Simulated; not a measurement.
# RaS (WC type): the equilibrium volume, part 3 of 4

Aim: the volume at which the pressure of RaS (WC type) vanishes. The cell was built by placing the elements on the sites of a structure type; the runs don't test whether it is the stable form.

DFT PBEsol, scalar-relativistic, plane waves, PAW. Earlier steps stand in the parts before.

## Step 7: Volume 33.936 Å³/atom, shape and atoms relaxed (PBEsol, 6×6×4 mesh)

input.yaml

```yaml
crystal:
  lattice:
    - [4.4136747907, -1.0e-10, 0.0]
    - [-2.2068373953, 3.8223544928, 0.0]
    - [0.0, 0.0, 4.0231425227]
  atoms:
    - { symbol: Ra, position: [0.0, 0.0, 0.0] }
    - { symbol: S, position: [0.6666666667, 0.3333333333, 0.5] }
basis:
  ecutwfc: 600
  ecutrho_ratio: 5
kpoints:
  mp_grid: { grid: [6, 6, 4] }
hamiltonian:
  xc: pbesol
scf:
  occupations: { method: gaussian, width: 0.05 }
output:
  forces: true
  stress: true
  eigenvalues: true
relax:
  f_tol: 0.04
  max_steps: 40
  cell: { stress_tol: 0.4, fix: [volume] }
```

Standard output:

```text
Warning: RAYON_NUM_THREADS=4 ignored (pool sized by the plan → 4); use --threads N
Engine: dft, x86_64-unknown-linux-gnu
Pseudopotentials: kind: paw
Pseudopotential: Ra, paw, valence charge 20, recommended cutoff 540 eV (normal), Ra.paw
Pseudopotential: S, paw, valence charge 6, recommended cutoff 420 eV (normal), S.paw
Functional definition: PBEsol
  exchange = pbesol_x
  correlation = pbesol_c
Crystal: 2 atoms, lattice volume = 67.873 Å³
Basis set: ecut = 600 eV, 2267 PW (Γ), exchange–correlation on 80×80×72 points (8 copies of the dense FFT grid, shifted against one another)
Bands: 17, of which v1, the nominal top of the filled ones, is band 13 counted from 1 (12 counted from 0)
Symmetry: 12 space group operations
Space group: P-6m2 (ITA 187), of the structure as read, at distance tolerance 4.1e-5 Å
k-points: 21 of 144 (time reversal used)
Non-local potential: Ra, projectors of the file, l = 0: 3, l = 1: 3, l = 2: 3, l = 3: 3
Non-local potential: S, projectors of the file, l = 0: 2, l = 1: 2, l = 2: 2
PAW form: soft (Blöchl's): semilocal exchange-correlation on the pseudo side does not see the compensation charge
PAW frozen core: Ra, regenerated for the run's functional, and the local potential with it (the file was generated under x = pbe(κ = 0.804, μ = 0.2195149727645171), c = pbe(β = 0.06672455060314922))
PAW frozen core: S, regenerated for the run's functional, and the local potential with it (the file was generated under x = pbe(κ = 0.804, μ = 0.2195149727645171), c = pbe(β = 0.06672455060314922))
PAW one-centre angular grid: Ra, 590 points (default); XC on 64 Gauss nodes
PAW one-centre angular grid: S, 110 points (default); XC on 64 Gauss nodes
Initial density: superposition of atomic densities (chi_scale 0.1, normalization cell, long waves kept (reshape's long-wave potential 0.00 eV rms))
Initial wavefunctions: pseudopotential atomic-orbital guess
Functional: x = pbesol(κ = 0.804, μ = 0.12345679012345678), c = pbesol(β = 0.046)
SCF iter   1: F=—  HF=-16074.248943 eV  |F-HF|=—  |Δ(HF+E_count)|=         —  Δρ=2.52e-2  dr2=7.57e-1  ethr=3.10e-3  ⟨swp⟩=7.9  Hψ=2343  notcnv=0
preconditioner: auto → Resta (q_TF=auto, 2.325 Å⁻¹)  ε∞=3.2  [insulator: Δε(μ)=1.557 eV  Ē_g=11.315 eV  σ=0.050 eV  W_gap=1.00  n_scr=20 (ndim 8)  ℏωp=16.9 eV  f_vac=0.000  D(μ)=0.00/eV (n_scr^D=0)  ε∞_Penn≈3.2]
SCF iter   2: F=—  HF=-16074.045484 eV  |F-HF|=—  |Δ(HF+E_count)|=   2.03e-1  Δρ=1.26e-2  dr2=2.05e-1  ethr=2.91e-3  ⟨swp⟩=3.0  Hψ=673  notcnv=0
SCF iter   3: F=—  HF=-16073.996464 eV  |F-HF|=—  |Δ(HF+E_count)|=   4.90e-2  Δρ=3.70e-3  dr2=1.57e-2  ethr=7.90e-4  ⟨swp⟩=3.0  Hψ=646  notcnv=0
SCF iter   4: F=—  HF=-16074.001278 eV  |F-HF|=—  |Δ(HF+E_count)|=   4.81e-3  Δρ=1.03e-3  dr2=1.13e-3  ethr=6.04e-5  ⟨swp⟩=2.1  Hψ=580  notcnv=0
SCF iter   5: F=—  HF=-16074.002405 eV  |F-HF|=—  |Δ(HF+E_count)|=   1.13e-3  Δρ=2.41e-4  dr2=3.70e-5  ethr=4.36e-6  ⟨swp⟩=2.0  Hψ=535  notcnv=0
SCF iter   6: F=—  HF=-16074.002476 eV  |F-HF|=—  |Δ(HF+E_count)|=   7.12e-5  Δρ=5.83e-5  dr2=2.57e-6  ethr=1.42e-7  ⟨swp⟩=2.2  Hψ=564  notcnv=0
SCF iter   7: F=-16074.002480 eV  HF=-16074.002480 eV  |F-HF|=1.93e-8  |Δ(HF+E_count)|=   4.47e-6  Δρ=6.84e-6  dr2=2.02e-8  ethr=3.85e-10  ⟨swp⟩=6.2  Hψ=2298  notcnv=0
SCF 1 converged in 7 iterations: F = -16074.002480 eV  dr2 = 2.02e-8
relax step   1: F+E_penalty+E_count = -16074.00248026 eV  Δ(F+E_penalty+E_count) = +0.000e0 eV  max|allowed force component| = 5.551e-17 eV/Å  Δτ_max = 0.0000 Å  P = +0.059 GPa  Ω = 67.873 Å³  fix = [volume]  reactions: volume +0.059 GPa  (7 SCF iters, dr2 threshold 1.00e-7 eV, accepted)
Initial density: handed on by an earlier stage of this run
Initial wavefunctions: pseudopotential atomic-orbital guess (no wavefunctions were taken with the density)
iter 1 solved again at ethr=2.38e-7 eV; its pass at ethr=3.10e-3 eV (dr2=6.18e-5 eV) is discarded
SCF iter   1: F=—  HF=-16074.002480 eV  |F-HF|=—  |Δ(HF+E_count)|=         —  Δρ=6.69e-6  dr2=2.00e-8  ethr=2.38e-7  ⟨swp⟩=3.5  Hψ=3322  notcnv=0
eigensolver tolerance schedule: the retry pair's looser diagonalisation over-reported the residual by 3091.91 of it (diagonalisation noise at 0.31 of the residual, at the tolerance the schedule requests for it); recorded, not acted on — ethr = c·dr2/N_el stays at c = 1.0e-1
preconditioner: auto → Resta (q_TF=auto, 2.325 Å⁻¹)  ε∞=3.2  [insulator: Δε(μ)=1.892 eV  Ē_g=11.283 eV  σ=0.050 eV  W_gap=1.00  n_scr=20 (ndim 8)  ℏωp=16.9 eV  f_vac=0.050  D(μ)=0.00/eV (n_scr^D=0)  ε∞_Penn≈3.2]
SCF iter   2: F=—  HF=-16074.002480 eV  |F-HF|=—  |Δ(HF+E_count)|=   1.68e-7  Δρ=4.10e-6  dr2=7.08e-9  ethr=7.69e-11  ⟨swp⟩=3.0  Hψ=824  notcnv=0
SCF iter   3: F=-16074.002480 eV  HF=-16074.002480 eV  |F-HF|=9.46e-11  |Δ(HF+E_count)|=   9.87e-9  Δρ=9.53e-7  dr2=6.09e-10  ethr=4.92e-12  ⟨swp⟩=5.6  Hψ=1964  notcnv=0
SCF 2 converged in 3 iterations: F = -16074.002480 eV  dr2 = 6.09e-10
relax step   2: F+E_penalty+E_count = -16074.00248026 eV  Δ(F+E_penalty+E_count) = -4.344e-9 eV  max|allowed force component| = 4.626e-17 eV/Å  Δτ_max = 0.0000 Å  P = +0.059 GPa  Ω = 67.873 Å³  fix = [volume]  reactions: volume +0.059 GPa  stress off target by 5.27e-2 GPa on what of the cell is left free  SCF on the basis re-selected at this cell (its energy is not comparable with the rows above)  (3 SCF iters)
basis re-selected at this cell: Δ(F+E_penalty+E_count) = -4.344e-9 eV, ΔP = +0.000 GPa vs the last step (what re-selecting the basis moved, of the pressure what is left beyond the Pulay correction that the steps carried, after the strain that the cell walked since its last selection, with what the two solves' SCF thresholds leave and, on support functions, any second-order correction that the steps lacked; it is no measure of the basis error at this ecutwfc). This SCF's stress stands 5.27e-2 GPa from its target on what of the cell is left free (relax.cell.stress_tol is 4.00e-1 GPa) and its largest allowed force component is 4.63e-17 eV/Å (relax.f_tol is 4.00e-2 eV/Å): within both
SCF converged after 3 iterations
Free energy (F): -16074.002480 eV
Harris-Foulkes:  -16074.002480 eV  (|F-HF|=9.46e-11)
Internal energy: -16074.002480 eV  (E = F + TS)
E sigma→0 (E₀):  -16074.002480 eV
Fermi energy:    8.972957 eV
--- Per-component energies (eV) ---
  E_band       = -560.883601
  E_kinetic    = 433.430921
  E_local      = -3186.724469  (includes V_loc(G=0)·N_el)
  E_nonlocal   = 516.942987
  E_hartree    = 1193.857525
  E_xc         = -691.463805
  E_vxc        = -284.899975  (∫ρ·V_xc dr)
  E_paw        = -11844.194542  (= ΣΔE_a)
  E_vpaw       = -427.348645  (= ΣTr[D̂ρ^β])
  E_aug_tail   = 0.000228  (compensation charges beyond the density's cutoff)
  E_ewald      = -2496.131489
  E_core_change = 0.280164  (= ΣΔE_core)
  E_smearing   = -0.000000  (= −TS)
  E_closure    = 0.000000  (closes the sum)
  Σ components = -16074.002480   (vs F -16074.002480, Δ=0.00e0)
--- Forces (eV/Å), atoms counted from 1 ---
  atom   1  Ra    -0.00000000    -0.00000000     0.00000000
  atom   2  S      0.00000000    -0.00000000    -0.00000000
  max |Σ_I F_I| component: 5.55e-17 eV/Å
--- Stress (GPa, compression-positive) ---
        0.032453       0.000000       0.000000
        0.000000       0.032453      -0.000000
        0.000000      -0.000000       0.111571
  P = ⅓ Tr σ = 0.0588 GPa (0.588 kbar)
--- Band table (eV; the first three rows and the last of 21) ---
  k-point 0: bands = ["-54.3193", "-54.3193", "-54.3066", "-54.3021", "-54.3021", "-20.4490", "-2.7188", "-2.0230", "-2.0230", "-1.8625", "7.2021", "7.2021", "8.0269", "9.9190", "10.4892", "13.7796", "13.7796"]
  k-point 1: bands = ["-54.3193", "-54.3193", "-54.3063", "-54.3022", "-54.3022", "-20.4222", "-3.5582", "-1.9502", "-1.9502", "-1.1409", "6.4331", "7.2346", "7.2346", "11.3752", "12.0353", "12.4757", "12.4757"]
  k-point 2: bands = ["-54.3193", "-54.3193", "-54.3060", "-54.3022", "-54.3022", "-20.3950", "-4.0767", "-1.8748", "-1.8748", "-0.6788", "5.4057", "7.2341", "7.2341", "12.2593", "12.2593", "12.5136", "12.9893"]
  k-point 20: bands = ["-54.3192", "-54.3192", "-54.3059", "-54.3023", "-54.3023", "-20.3581", "-2.7725", "-2.4850", "-2.4357", "-2.3443", "5.8760", "6.8437", "7.8858", "12.3671", "13.5935", "13.9029", "14.1879"]
--- Relaxed structure (1 steps of the walk, 1 accepted, 1 SCFs on fresh bases) ---
  F+E_penalty+E_count = -16074.00248026 eV   max|allowed force component| = 4.626e-17 eV/Å   (the final SCF, on the basis selected at the relaxed cell)
  cell:  # Å, volume = 67.8729 Å³
    - [4.413674790677388, -7.886763602539534e-11, 0.0]
    - [-2.206837395270393, 3.8223544928090165, 0.0]
    - [0.0, 0.0, 4.0231425227]
  atoms:
    - { symbol: Ra, position: [-3.700743415524895e-17, 0.0, 0.0] }
    - { symbol: S, position: [0.6666666666666667, 0.3333333333333334, 0.5000000000000002] }
```

Run time: 17 s. Hardware: 4 threads of an x86-64 CPU, shared host; peak memory 0.5 GiB.

How the relaxation went:

```csv
step,energy from step 1 (meV/atom),largest force component (eV/Å),pressure (GPa),volume (Å³/atom)
1,0.0,0.000,0.06,33.936
2,0.0,0.000,0.06,33.936
```

Step 1 is the start. Step 2 repeats the geometry before it on a plane-wave basis chosen anew for the final cell, which leaves the energy as it was.

Result: volume 33.936 Å³/atom, pressure 0.06 GPa, mesh gap 1.89 eV.

## Step 8: The same volume on a finer mesh, shape and atoms relaxed

input.yaml: that of step 7 with these lines changed.

```diff
@@ -12,3 +12,3 @@
 kpoints:
-  mp_grid: { grid: [6, 6, 4] }
+  mp_grid: { grid: [6, 6, 6] }
 hamiltonian:
@@ -22,4 +22,4 @@
 relax:
-  f_tol: 0.04
+  f_tol: 0.01
   max_steps: 40
-  cell: { stress_tol: 0.4, fix: [volume] }
+  cell: { stress_tol: 0.1, fix: [volume] }
```

Standard output:

```text
Warning: RAYON_NUM_THREADS=4 ignored (pool sized by the plan → 4); use --threads N
[... 7 set-up lines as earlier in the session ...]
Crystal: 2 atoms, lattice volume = 67.873 Å³
Basis set: ecut = 600 eV, 2267 PW (Γ), exchange–correlation on 80×80×72 points (8 copies of the dense FFT grid, shifted against one another)
Bands: 17, of which v1, the nominal top of the filled ones, is band 13 counted from 1 (12 counted from 0)
[... 2 set-up lines as earlier in the session ...]
k-points: 28 of 216 (time reversal used)
[... 10 set-up lines as earlier in the session ...]
SCF iter   1: F=—  HF=-16074.253345 eV  |F-HF|=—  |Δ(HF+E_count)|=         —  Δρ=2.52e-2  dr2=7.59e-1  ethr=3.10e-3  ⟨swp⟩=7.9  Hψ=3117  notcnv=0
preconditioner: auto → Resta (q_TF=auto, 2.325 Å⁻¹)  ε∞=3.2  [insulator: Δε(μ)=1.557 eV  Ē_g=11.307 eV  σ=0.050 eV  W_gap=1.00  n_scr=20 (ndim 8)  ℏωp=16.9 eV  f_vac=0.000  D(μ)=0.00/eV (n_scr^D=0)  ε∞_Penn≈3.2]
SCF iter   2: F=—  HF=-16074.048946 eV  |F-HF|=—  |Δ(HF+E_count)|=   2.04e-1  Δρ=1.26e-2  dr2=2.05e-1  ethr=2.92e-3  ⟨swp⟩=3.0  Hψ=896  notcnv=0
SCF iter   3: F=—  HF=-16073.999786 eV  |F-HF|=—  |Δ(HF+E_count)|=   4.92e-2  Δρ=3.71e-3  dr2=1.59e-2  ethr=7.90e-4  ⟨swp⟩=3.0  Hψ=858  notcnv=0
SCF iter   4: F=—  HF=-16074.004584 eV  |F-HF|=—  |Δ(HF+E_count)|=   4.80e-3  Δρ=1.03e-3  dr2=1.14e-3  ethr=6.11e-5  ⟨swp⟩=2.1  Hψ=771  notcnv=0
SCF iter   5: F=—  HF=-16074.005712 eV  |F-HF|=—  |Δ(HF+E_count)|=   1.13e-3  Δρ=2.41e-4  dr2=3.72e-5  ethr=4.40e-6  ⟨swp⟩=2.0  Hψ=716  notcnv=0
SCF iter   6: F=—  HF=-16074.005774 eV  |F-HF|=—  |Δ(HF+E_count)|=   6.19e-5  Δρ=5.85e-5  dr2=2.61e-6  ethr=1.43e-7  ⟨swp⟩=2.2  Hψ=773  notcnv=0
SCF iter   7: F=-16074.005778 eV  HF=-16074.005778 eV  |F-HF|=1.85e-8  |Δ(HF+E_count)|=   4.45e-6  Δρ=6.87e-6  dr2=2.11e-8  ethr=3.85e-10  ⟨swp⟩=6.1  Hψ=3066  notcnv=0
SCF 1 converged in 7 iterations: F = -16074.005778 eV  dr2 = 2.11e-8
relax step   1: F+E_penalty+E_count = -16074.00577825 eV  Δ(F+E_penalty+E_count) = +0.000e0 eV  max|allowed force component| = 2.776e-17 eV/Å  Δτ_max = 0.0000 Å  P = +0.045 GPa  Ω = 67.873 Å³  fix = [volume]  reactions: volume +0.045 GPa  (7 SCF iters, dr2 threshold 1.00e-7 eV, accepted)
[... 2 set-up lines as earlier in the session ...]
iter 1 solved again at ethr=2.24e-7 eV; its pass at ethr=3.10e-3 eV (dr2=5.83e-5 eV) is discarded
SCF iter   1: F=—  HF=-16074.005778 eV  |F-HF|=—  |Δ(HF+E_count)|=         —  Δρ=6.79e-6  dr2=2.11e-8  ethr=2.24e-7  ⟨swp⟩=3.6  Hψ=4495  notcnv=0
eigensolver tolerance schedule: the retry pair's looser diagonalisation over-reported the residual by 2764.57 of it (diagonalisation noise at 0.25 of the residual, at the tolerance the schedule requests for it); recorded, not acted on — ethr = c·dr2/N_el stays at c = 1.0e-1
preconditioner: auto → Resta (q_TF=auto, 2.325 Å⁻¹)  ε∞=3.2  [insulator: Δε(μ)=1.895 eV  Ē_g=11.279 eV  σ=0.050 eV  W_gap=1.00  n_scr=20 (ndim 8)  ℏωp=16.9 eV  f_vac=0.050  D(μ)=0.00/eV (n_scr^D=0)  ε∞_Penn≈3.2]
SCF iter   2: F=—  HF=-16074.005778 eV  |F-HF|=—  |Δ(HF+E_count)|=   2.43e-7  Δρ=4.01e-6  dr2=6.98e-9  ethr=8.10e-11  ⟨swp⟩=2.6  Hψ=996  notcnv=0
SCF iter   3: F=—  HF=-16074.005778 eV  |F-HF|=—  |Δ(HF+E_count)|=   9.58e-9  Δρ=8.04e-7  dr2=3.77e-10  ethr=2.69e-11  ⟨swp⟩=2.0  Hψ=669  notcnv=0
SCF iter   4: F=-16074.005778 eV  HF=-16074.005778 eV  |F-HF|=3.64e-12  |Δ(HF+E_count)|=  3.17e-10  Δρ=2.26e-7  dr2=1.09e-11  ethr=1.00e-12  ⟨swp⟩=6.9  Hψ=2500  notcnv=0
SCF 2 converged in 4 iterations: F = -16074.005778 eV  dr2 = 1.09e-11
relax step   2: F+E_penalty+E_count = -16074.00577825 eV  Δ(F+E_penalty+E_count) = -5.142e-9 eV  max|allowed force component| = 2.776e-17 eV/Å  Δτ_max = 0.0000 Å  P = +0.045 GPa  Ω = 67.873 Å³  fix = [volume]  reactions: volume +0.045 GPa  stress off target by 1.63e-4 GPa on what of the cell is left free  SCF on the basis re-selected at this cell (its energy is not comparable with the rows above)  (4 SCF iters)
basis re-selected at this cell: Δ(F+E_penalty+E_count) = -5.142e-9 eV, ΔP = +0.000 GPa vs the last step (what re-selecting the basis moved, of the pressure what is left beyond the Pulay correction that the steps carried, after the strain that the cell walked since its last selection, with what the two solves' SCF thresholds leave and, on support functions, any second-order correction that the steps lacked; it is no measure of the basis error at this ecutwfc). This SCF's stress stands 1.63e-4 GPa from its target on what of the cell is left free (relax.cell.stress_tol is 1.00e-1 GPa) and its largest allowed force component is 2.78e-17 eV/Å (relax.f_tol is 1.00e-2 eV/Å): within both
SCF converged after 4 iterations
Free energy (F): -16074.005778 eV
Harris-Foulkes:  -16074.005778 eV  (|F-HF|=3.64e-12)
Internal energy: -16074.005778 eV  (E = F + TS)
E sigma→0 (E₀):  -16074.005778 eV
Fermi energy:    8.971023 eV
--- Per-component energies (eV) ---
  E_band       = -560.890659
  E_kinetic    = 433.411164
  E_local      = -3186.712656  (includes V_loc(G=0)·N_el)
  E_nonlocal   = 516.946275
  E_hartree    = 1193.852692
  E_xc         = -691.458167
  E_vxc        = -284.892630  (∫ρ·V_xc dr)
  E_paw        = -11844.193990  (= ΣΔE_a)
  E_vpaw       = -427.348418  (= ΣTr[D̂ρ^β])
  E_aug_tail   = 0.000228  (compensation charges beyond the density's cutoff)
  E_ewald      = -2496.131489
  E_core_change = 0.280164  (= ΣΔE_core)
  E_smearing   = -0.000000  (= −TS)
  E_closure    = -0.000000  (closes the sum)
  Σ components = -16074.005778   (vs F -16074.005778, Δ=0.00e0)
--- Forces (eV/Å), atoms counted from 1 ---
  atom   1  Ra    -0.00000000    -0.00000000     0.00000000
  atom   2  S      0.00000000     0.00000000    -0.00000000
  max |Σ_I F_I| component: 1.85e-17 eV/Å
--- Stress (GPa, compression-positive) ---
        0.045094       0.000000       0.000000
        0.000000       0.045094      -0.000000
        0.000000      -0.000000       0.045339
  P = ⅓ Tr σ = 0.0452 GPa (0.452 kbar)
--- Band table (eV; the first three rows and the last of 28) ---
  k-point 0: bands = ["-54.3180", "-54.3180", "-54.3055", "-54.3011", "-54.3011", "-20.4479", "-2.7225", "-2.0219", "-2.0219", "-1.8620", "7.1997", "7.1997", "8.0234", "9.9186", "10.4884", "13.7793", "13.7793"]
  k-point 1: bands = ["-54.3180", "-54.3180", "-54.3054", "-54.3011", "-54.3011", "-20.4345", "-3.2241", "-1.9857", "-1.9857", "-1.4263", "7.0787", "7.2193", "7.2193", "10.7825", "11.1995", "12.8981", "12.8981"]
  k-point 2: bands = ["-54.3180", "-54.3180", "-54.3051", "-54.3012", "-54.3012", "-20.4076", "-3.8362", "-1.9116", "-1.9116", "-0.9028", "5.8891", "7.2366", "7.2366", "11.8981", "12.2501", "12.2501", "13.0800"]
  k-point 27: bands = ["-54.3180", "-54.3180", "-54.3049", "-54.3012", "-54.3012", "-20.3570", "-2.7722", "-2.4840", "-2.4395", "-2.3432", "5.8740", "6.8409", "7.8832", "12.3675", "13.5932", "13.9025", "14.1870"]
--- Relaxed structure (1 steps of the walk, 1 accepted, 1 SCFs on fresh bases) ---
  F+E_penalty+E_count = -16074.00577825 eV   max|allowed force component| = 2.776e-17 eV/Å   (the final SCF, on the basis selected at the relaxed cell)
  cell:  # Å, volume = 67.8729 Å³
    - [4.413674790677388, -7.886763602539534e-11, 0.0]
    - [-2.206837395270393, 3.8223544928090165, 0.0]
    - [0.0, 0.0, 4.0231425227]
  atoms:
    - { symbol: Ra, position: [-3.700743415524895e-17, 0.0, 0.0] }
    - { symbol: S, position: [0.6666666666666667, 0.3333333333333334, 0.5000000000000002] }
```

Run time: 19 s. Hardware: 4 threads of an x86-64 CPU, shared host; peak memory 0.5 GiB.

Step by step:

```csv
step,energy from step 1 (meV/atom),largest force component (eV/Å),pressure (GPa),volume (Å³/atom)
1,0.0,0.000,0.05,33.936
2,0.0,0.000,0.05,33.936
```

Step 1 is the start. Step 2 repeats the geometry before it on a plane-wave basis chosen anew for the final cell, which leaves the energy as it was. The run keeps the 12 symmetry operations that it found, so it can't reach a distortion that breaks them.

Result: volume 33.936 Å³/atom, pressure 0.05 GPa, mesh gap 1.90 eV.

[end of part 3 of 4]
